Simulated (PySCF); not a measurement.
**[NdOF]+: other functionals and bases at one geometry**

Aim: see how levels, charges and forces of [NdOF]+ depend on the level of theory. It is a constructed species; whether it can be made isn't addressed.

Program: PySCF 2.14.0. Level of theory: several levels, as the steps say, no spin–orbit coupling. These are calculated values, not measurements.

1 further run of the same task is left out (for a known fault of the program).

**1. Where the work starts**

3 atoms, charge 1, spin multiplicity 1.

Bond lengths: Nd1–O2 1.784 Å, Nd1–F3 1.966 Å. Angles: O2–Nd1–F3 103.1°.

Geometry (Å):

```tsv
atom	x (Å)	y (Å)	z (Å)
Nd1	0.0310	0.0000	-0.4142
O2	1.4107	0.0000	0.7161
F3	-1.5261	0.0000	0.7854
```

Formal oxidation states: Nd +4. Each metal's 2 4f electrons lie in its core potential, so multiplicities, spins and levels count the valence alone. An earlier session relaxed this geometry at PBE0, Nd lcecp-2-SVP with ECP48, O def2-SVP, F def2-SVP (singlet, point group Cs).

At PBE0 on the finer grid: E = -214.547354 Eh, frontier levels not given, since the 4f levels lie in the core, Mulliken charge on Nd1 +1.56 e, largest force component 0.014 eV/Å. 

Levels to run: BLYP; B3LYP; PBE0, TZVP. Hardware: 2 threads of Intel Xeon Platinum 8375C at 2.90GHz (Ice Lake), shared host.

**2. BLYP**

run.py (the lines that set the calculation) reads:

```python
mol = gto.M(atom='''
Nd     0.03103     0.00000    -0.41420
O      1.41073     0.00000     0.71615
F     -1.52607     0.00000     0.78541''',
    basis={'Nd': 'lcecp-2-SVP', 'O': 'def2-SVP', 'F': 'def2-SVP'},
    ecp={'Nd': 'lcecp-2-SVP'},
    charge=1, spin=0)
mf = dft.RKS(mol, xc='BLYP')
mf.grids.atom_grid = (75, 302)  # f atoms: unpruned, at least (60, 302)
mf = mf.density_fit()  # fitting sets: Nd AutoAux, O def2-universal-JKFIT, F def2-universal-JKFIT
mf.conv_tol = 1e-08; mf.max_cycle = 55
mf.kernel(dm0)  # dm0: the density of the relaxed state
```

The run is started by

```bash
> OMP_NUM_THREADS=2 python run.py
```

The program printed:

```text
init E= -214.697210278851
cycle= 1 E= -214.696310872731  delta_E= 0.000899  |g|= 0.142  |ddm|= 0.279
cycle= 2 E= -214.643483874925  delta_E= 0.0528  |g|= 0.519  |ddm|= 0.503
cycle= 3 E= -214.699734725432  delta_E= -0.0563  |g|= 0.0918  |ddm|= 0.364
cycle= 4 E= -214.701110054995  delta_E= -0.00138  |g|= 0.0396  |ddm|= 0.0803
cycle= 5 E= -214.701486493161  delta_E= -0.000376  |g|= 0.00289  |ddm|= 0.0364
cycle= 6 E= -214.70148857904  delta_E= -2.09e-06  |g|= 0.000679  |ddm|= 0.00253
cycle= 7 E= -214.701488674259  delta_E= -9.52e-08  |g|= 0.000201  |ddm|= 0.000482
cycle= 8 E= -214.701488683429  delta_E= -9.17e-09  |g|= 3.07e-05  |ddm|= 0.000159
Extra cycle  E= -214.701488679426  delta_E= 4e-09  |g|= 0.000141  |ddm|= 0.00012
converged SCF energy = -214.701488679426
```

Wall time 4.3 s (2 threads of Intel Xeon Platinum 8375C at 2.90GHz (Ice Lake), shared host).

Result: E = -214.701489 Eh, frontier levels not given, since the 4f levels lie in the core, Mulliken charge on Nd1 +1.40 e, largest force component 1.739 eV/Å. 

**3. B3LYP**

run.py (the lines that set the calculation), as its differences from that of step 2:

```diff
@@ -7,3 +7,3 @@
     charge=1, spin=0)
-mf = dft.RKS(mol, xc='BLYP')
+mf = dft.RKS(mol, xc='B3LYP')
 mf.grids.atom_grid = (75, 302)  # f atoms: unpruned, at least (60, 302)
```

The run is started by

```bash
> OMP_NUM_THREADS=2 python run.py
```

The program printed:

```text
init E= -214.737076582063
cycle= 1 E= -214.737429560608  delta_E= -0.000353  |g|= 0.0378  |ddm|= 0.07
cycle= 2 E= -214.735080745313  delta_E= 0.00235  |g|= 0.113  |ddm|= 0.0936
cycle= 3 E= -214.737654535667  delta_E= -0.00257  |g|= 0.0126  |ddm|= 0.0816
cycle= 4 E= -214.73768599873  delta_E= -3.15e-05  |g|= 0.00412  |ddm|= 0.0102
cycle= 5 E= -214.737689544737  delta_E= -3.55e-06  |g|= 0.000349  |ddm|= 0.00342
cycle= 6 E= -214.737689569748  delta_E= -2.5e-08  |g|= 0.000129  |ddm|= 0.000347
cycle= 7 E= -214.737689573546  delta_E= -3.8e-09  |g|= 1.05e-05  |ddm|= 0.000108
Extra cycle  E= -214.737689573431  delta_E= 1.15e-10  |g|= 2.66e-05  |ddm|= 2.76e-05
converged SCF energy = -214.737689573431
```

Wall time 3.6 s (2 threads of Intel Xeon Platinum 8375C at 2.90GHz (Ice Lake), shared host).

Read off: E = -214.737690 Eh, frontier levels not given, since the 4f levels lie in the core, Mulliken charge on Nd1 +1.52 e, largest force component 0.683 eV/Å. 

**4. PBE0, TZVP**

Basis: Nd lcecp-2-TZVP with ECP48, O def2-TZVP, F def2-TZVP. 

run.py (the lines that set the calculation) reads:

```python
mol = gto.M(atom='''
Nd     0.03103     0.00000    -0.41420
O      1.41073     0.00000     0.71615
F     -1.52607     0.00000     0.78541''',
    basis={'Nd': 'lcecp-2-TZVP', 'O': 'def2-TZVP', 'F': 'def2-TZVP'},
    ecp={'Nd': 'lcecp-2-TZVP'},
    charge=1, spin=0)
mf = dft.RKS(mol, xc='PBE0')
mf.grids.atom_grid = (75, 302)  # f atoms: unpruned, at least (60, 302)
mf = mf.density_fit()  # fitting sets: Nd AutoAux, O def2-universal-JKFIT, F def2-universal-JKFIT
mf.conv_tol = 1e-08; mf.max_cycle = 55
mf.kernel(dm0)  # dm0: free metal ions and neutral atoms
```

The run is started by

```bash
> OMP_NUM_THREADS=2 python run.py
```

The program printed:

```text
init E= -219.848267884207
cycle= 1 E= -214.363385080415  delta_E= 5.48  |g|=  1.7  |ddm|= 1.99
cycle= 2 E= -213.838926065606  delta_E= 0.524  |g|= 2.49  |ddm|= 1.63
cycle= 3 E= -214.701043761729  delta_E= -0.862  |g|= 0.59  |ddm|= 1.17
cycle= 4 E= -214.725174876702  delta_E= -0.0241  |g|= 0.495  |ddm|= 0.524
cycle= 5 E= -214.771464787737  delta_E= -0.0463  |g|= 0.041  |ddm|= 0.236
cycle= 6 E= -214.771795732207  delta_E= -0.000331  |g|= 0.00711  |ddm|= 0.0311
cycle= 7 E= -214.771806250639  delta_E= -1.05e-05  |g|= 0.00148  |ddm|= 0.00732
cycle= 8 E= -214.771806695465  delta_E= -4.45e-07  |g|= 0.000237  |ddm|= 0.00103
cycle= 9 E= -214.771806707443  delta_E= -1.2e-08  |g|= 7.63e-05  |ddm|= 0.000214
cycle= 10 E= -214.771806708839  delta_E= -1.4e-09  |g|= 7.07e-06  |ddm|= 7.77e-05
Extra cycle  E= -214.771806708856  delta_E= -1.68e-11  |g|= 4.03e-06  |ddm|= 1.31e-05
converged SCF energy = -214.771806708856
```

It took 9.9 s on 2 threads of Intel Xeon Platinum 8375C at 2.90GHz (Ice Lake), shared host.

Read off: E = -214.771807 Eh, frontier levels not given, since the 4f levels lie in the core, Mulliken charge on Nd1 +1.82 e, largest force component 0.172 eV/Å. 

**5. Results**

| level | state | charge on Nd1 (e) | dipole (D) | largest force (eV/Å) | basis functions | time |
| --- | --- | --- | --- | --- | --- | --- |
| PBE0 (relaxed here) | singlet | 1.56 | 6.45 | 0.01 | 58 | 5.9 s |
| BLYP | singlet | 1.40 | 5.90 | 1.74 | 58 | 4.3 s |
| B3LYP | singlet | 1.52 | 6.37 | 0.68 | 58 | 3.6 s |
| PBE0, TZVP | singlet | 1.82 | 6.55 | 0.17 | 109 | 9.9 s |

Times are on 2 threads of Intel Xeon Platinum 8375C at 2.90GHz (Ice Lake), shared host; the first row also made further properties. The dipole of a charged species depends on the origin, so these sizes hold for this origin alone.

The largest leftover force, 1.74 eV/Å with BLYP, stands at a geometry relaxed at another level. The Mulliken charge on Nd spans +1.40 to +1.82 e over the levels. With 4f in the core, its levels are missing from HOMO and gap. Total energies of different levels can't be compared. Spin–orbit coupling is left out throughout.
